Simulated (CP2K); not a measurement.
# C6H12Cl4Si4 (SMILES Cl[Si@]12C[Si@]3(Cl)C[Si@](Cl)(C1)C[Si@](Cl)(C2)C3): GFN2-xTB

Aim: the energy difference between two shapes of C6H12Cl4Si4 at GFN2-xTB, from 2 runs. 

The calculation is run with CP2K 2026.2.

2 further runs of the same task are left out: 2 set aside as unsound or not needed.

## Step 1: The system as given

C6H12Cl4Si4 has 26 atoms, charge 0, and is taken as a singlet. As SMILES, `Cl[Si@]12C[Si@]3(Cl)C[Si@](Cl)(C1)C[Si@](Cl)(C2)C3`. The shape is that of a GFN2-xTB optimisation. This is one conformer, not always the lowest.

Some bond lengths: Cl1–Si2 2.037 Å, Si2–C3 1.902 Å, C3–Si4 1.902 Å, Si4–Cl5 2.037 Å, Si4–C6 1.902 Å, C6–Si7 1.902 Å, Si7–Cl8 2.037 Å, Si2–C9 1.902 Å, Si7–C9 1.902 Å, Si7–C10 1.902 Å, C10–Si11 1.902 Å, Si11–Cl12 2.037 Å, Si2–C13 1.902 Å, Si11–C13 1.902 Å, Si4–C14 1.902 Å, Si11–C14 1.902 Å. Some angles: Cl1–Si2–C3 110.4°, Cl1–Si2–C9 110.4°, Cl1–Si2–C13 110.3°, C3–Si2–C9 108.5°, C3–Si2–C13 108.6°, C9–Si2–C13 108.6°, Si2–C3–Si4 111.3°, C3–Si4–Cl5 110.4°, C3–Si4–C6 108.6°, C3–Si4–C14 108.6°.

## Step 2: The energy at GFN2-xTB

File molecule.inp:

```
&GLOBAL
 PROJECT_NAME molecule
 RUN_TYPE ENERGY
 PRINT_LEVEL MEDIUM
&END GLOBAL
&FORCE_EVAL
 METHOD Quickstep
 &DFT
  # Quickstep
  &QS
   METHOD XTB
   EPS_DEFAULT 1.0E-10
   &XTB
    GFN_TYPE TBLITE
    &TBLITE
     METHOD GFN2
    &END TBLITE
    CHECK_ATOMIC_CHARGES F
   &END XTB
  &END QS
  &POISSON
   PERIODIC NONE
   POISSON_SOLVER ANALYTIC
  &END POISSON
  # SCF settings
  &SCF
   SCF_GUESS ATOMIC
   EPS_SCF 1.0E-06
   MAX_SCF 150
   ADDED_MOS 2
   &DIAGONALIZATION
    ALGORITHM STANDARD
   &END DIAGONALIZATION
   &MIXING
    METHOD DIRECT_P_MIXING
    ALPHA 0.4
   &END MIXING
   &SMEAR ON
    METHOD FERMI_DIRAC
    ELECTRONIC_TEMPERATURE [K] 300
   &END SMEAR
  &END SCF
  &PRINT
   &MOMENTS
    PERIODIC F
    REFERENCE COM
    MAX_MOMENT 1
   &END MOMENTS
   &MO ON
    ENERGIES T
    OCCUPATION_NUMBERS T
    NDIGITS 6
    &EACH
     QS_SCF 0
    &END EACH
    ADD_LAST NUMERIC
   &END MO
   &HIRSHFELD OFF
   &END HIRSHFELD
  &END PRINT
 &END DFT
 &SUBSYS
  &CELL
   ABC 14.3 14.3 14.4
   PERIODIC NONE
  &END CELL
  &COORD
   UNIT bohr
   Cl    -7.4801974     0.1971929     0.0176311
   Si    -3.6328473     0.0952611     0.0080502
   C     -2.3010250     3.2503478    -1.0846272
   Si     1.2935553     3.2097754    -1.1088913
   Cl     2.6630021     6.6092037    -2.2845466
   C      2.3941696     0.5895757    -3.3103277
   Si     1.1381065    -2.6099574    -2.2577314
   Cl     2.3423722    -5.3748724    -4.6492365
   C     -2.4539606    -2.4735192    -2.2133228
   C      2.3019510    -3.2504234     1.0826808
   Si     1.2005619    -0.6950791     3.3588559
   Cl     2.4728389    -1.4310518     6.9158685
   C     -2.3923366    -0.5911252     3.3117072
   C      2.4517496     2.4748231     2.2138897
   H     -3.0082739     3.6943201    -2.9645268
   H     -2.9751281     4.7576501     0.1420129
   H      1.7775520     0.9857756    -5.2323304
   H      4.4498137     0.5470568    -3.3744650
   H     -3.1649133    -2.1350504    -4.1136881
   H     -3.2160871    -4.2968026    -1.6421909
   H      4.3558943    -3.3631645     1.0986112
   H      1.6308714    -5.0885033     1.7170807
   H     -3.0687640     0.8401911     4.6250858
   H     -3.1523466    -2.3795053     3.9864528
   H      1.8650463     3.9650989     3.5046483
   H      4.5084141     2.4728200     2.2533283
  &END COORD
  &TOPOLOGY
   &CENTER_COORDINATES
   &END CENTER_COORDINATES
  &END TOPOLOGY
 &END SUBSYS
&END FORCE_EVAL
```

Started as:

```sh
$ OMP_NUM_THREADS=1 cp2k.psmp -i molecule.inp > molecule.out 2>&1
```

What it wrote (excerpt; [...] marks lines left out):

```text
CP2K| version string:                                       CP2K version 2026.2
[...]
 GLOBAL| Method name                                                        CP2K
[...]
 GLOBAL| Run type                                                         ENERGY
[...]
                             - Atoms:                                         26
[...]
                             - Spherical basis functions:                    108
[...]
 Number of electrons:                                                         80
[...]
  *** SCF run converged in    20 steps ***
[...]
  Fermi energy:                                                -0.22634968172552
[...]
 TB_DIPOLE| Moment [Debye]         -0.00044912       0.00005032       0.00162344
 TB_DIPOLE| Derivative [a.u.]       0.00000000       0.00000000       0.00000000
[...]
 ENERGY| Total FORCE_EVAL ( QS ) energy [hartree]            -44.248650539081765
[...]
```

Wall time 1.5 s (1 thread of Intel Xeon Platinum 8259CL at 2.50GHz (Skylake/Cascade Lake), shared host); peak memory 0.19 GiB.

## Step 3: The distorted shape

File qs.inp:

```
&GLOBAL
 PROJECT qs
 RUN_TYPE ENERGY
 PRINT_LEVEL MEDIUM
&END GLOBAL
&FORCE_EVAL
 METHOD QUICKSTEP
 &DFT
  CHARGE 0
  MULTIPLICITY 1
  &QS
   METHOD XTB
   EPS_DEFAULT 1.0E-10
   &XTB
    GFN_TYPE TBLITE
    &TBLITE
     METHOD GFN2
    &END TBLITE
    CHECK_ATOMIC_CHARGES F
   &END XTB
  &END QS
  &POISSON
   PERIODIC NONE
   POISSON_SOLVER ANALYTIC
  &END POISSON
  &SCF
   SCF_GUESS ATOMIC
   EPS_SCF 1.0E-06
   MAX_SCF 150
   ADDED_MOS 2
   &DIAGONALIZATION
    ALGORITHM STANDARD
   &END DIAGONALIZATION
   &MIXING
    METHOD DIRECT_P_MIXING
    ALPHA 0.4
   &END MIXING
   &SMEAR ON
    METHOD FERMI_DIRAC
    ELECTRONIC_TEMPERATURE [K] 300
   &END SMEAR
  &END SCF
  &PRINT
   &MOMENTS
    PERIODIC F
    REFERENCE COM
    MAX_MOMENT 1
   &END MOMENTS
   &MO ON
    ENERGIES T
    OCCUPATION_NUMBERS T
    NDIGITS 6
    &EACH
     QS_SCF 0
    &END EACH
    ADD_LAST NUMERIC
   &END MO
   &HIRSHFELD OFF
   &END HIRSHFELD
  &END PRINT
 &END DFT
 &SUBSYS
  &CELL
   ABC [angstrom] 14.3 14.3 14.3
   PERIODIC NONE
  &END CELL
  &COORD
   UNIT bohr
   Cl    -7.4478283     0.2860403     0.0868613
   Si    -3.5604481     0.3789392    -0.1610992
   C     -2.4253218     3.3709142    -1.0738803
   Si     1.6803842     3.3248786    -1.1177333
   Cl     2.6636597     6.6305293    -2.0813481
   C      2.3498064     0.5918925    -3.3161386
   Si     1.1034829    -2.6250507    -2.3105795
   Cl     2.2621987    -5.1412418    -4.6946882
   C     -2.3388441    -2.5363847    -2.2646157
   C      2.4117686    -3.0197408     1.0208206
   Si     0.8921926    -0.4930560     3.1157067
   Cl     2.5746290    -1.3199529     6.6941602
   C     -2.4047521    -0.5465447     3.4648563
   C      2.7889088     2.1674781     2.1345609
   H     -2.9424056     3.8332490    -2.8963851
   H     -2.8183659     4.8678721     0.1237884
   H      1.6861970     1.2966016    -5.2577415
   H      4.2754128     0.4109757    -3.3776473
   H     -3.0192570    -2.0469570    -4.0840364
   H     -3.1565173    -4.4558400    -1.7422538
   H      4.4156909    -3.5441606     1.4825487
   H      1.6915789    -5.2090943     1.8405743
   H     -2.9353116     1.0524527     4.3758082
   H     -3.0642967    -2.4244052     4.0371466
   H      1.7553723     3.8053150     3.5675100
   H      4.4246199     2.2220704     2.2446847
  &END COORD
  &TOPOLOGY
   &CENTER_COORDINATES
   &END CENTER_COORDINATES
  &END TOPOLOGY
 &END SUBSYS
&END FORCE_EVAL
```

Started as:

```sh
$ OMP_NUM_THREADS=1 cp2k.psmp -i qs.inp > qs.out 2>&1
```

What it wrote (excerpt; [...] marks lines left out):

```text
CP2K| version string:                                       CP2K version 2026.2
[...]
 GLOBAL| Method name                                                        CP2K
[...]
 GLOBAL| Run type                                                         ENERGY
[...]
                             - Atoms:                                         26
[...]
                             - Spherical basis functions:                    108
[...]
 Number of electrons:                                                         80
[...]
  *** SCF run converged in    26 steps ***
[...]
  Fermi energy:                                                -0.24672489933656
[...]
 TB_DIPOLE| Moment [Debye]          0.53833277       1.96202452      -3.00854875
 TB_DIPOLE| Derivative [a.u.]       0.00000000       0.00000000       0.00000000
[...]
 ENERGY| Total FORCE_EVAL ( QS ) energy [hartree]            -44.069652297280200
[...]
```

It took 1.7 s on 1 thread of Intel Xeon Platinum 8259CL at 2.50GHz (Skylake/Cascade Lake), shared host; peak memory 0.19 GiB.

## Step 4: Results

Level: GFN2-xTB.

| quantity | value |
| --- | --- |
| first shape: total energy | -44.24865 Eh |
| first shape: dipole moment (from atomic charges alone) | 0.00 D |
| first shape: HOMO energy | -11.11 eV |
| first shape: LUMO energy | -5.28 eV |
| first shape: HOMO–LUMO gap | 5.82 eV |
| first shape: dispersion energy | -100.05 kJ/mol |
| distorted shape: total energy | -44.06965 Eh |
| distorted shape: dipole moment (from atomic charges alone) | 3.63 D |
| distorted shape: HOMO energy | -10.71 eV |
| distorted shape: LUMO energy | -5.85 eV |
| distorted shape: HOMO–LUMO gap | 4.86 eV |
| distorted shape: dispersion energy | -102.60 kJ/mol |
| energy change with the atoms displaced | 4.871 eV |

With the atoms displaced the energy rises by 4.87 eV (112 kcal/mol). The dipole (distorted shape) comes from point charges on the atoms alone, without atomic dipoles, so it is partial.
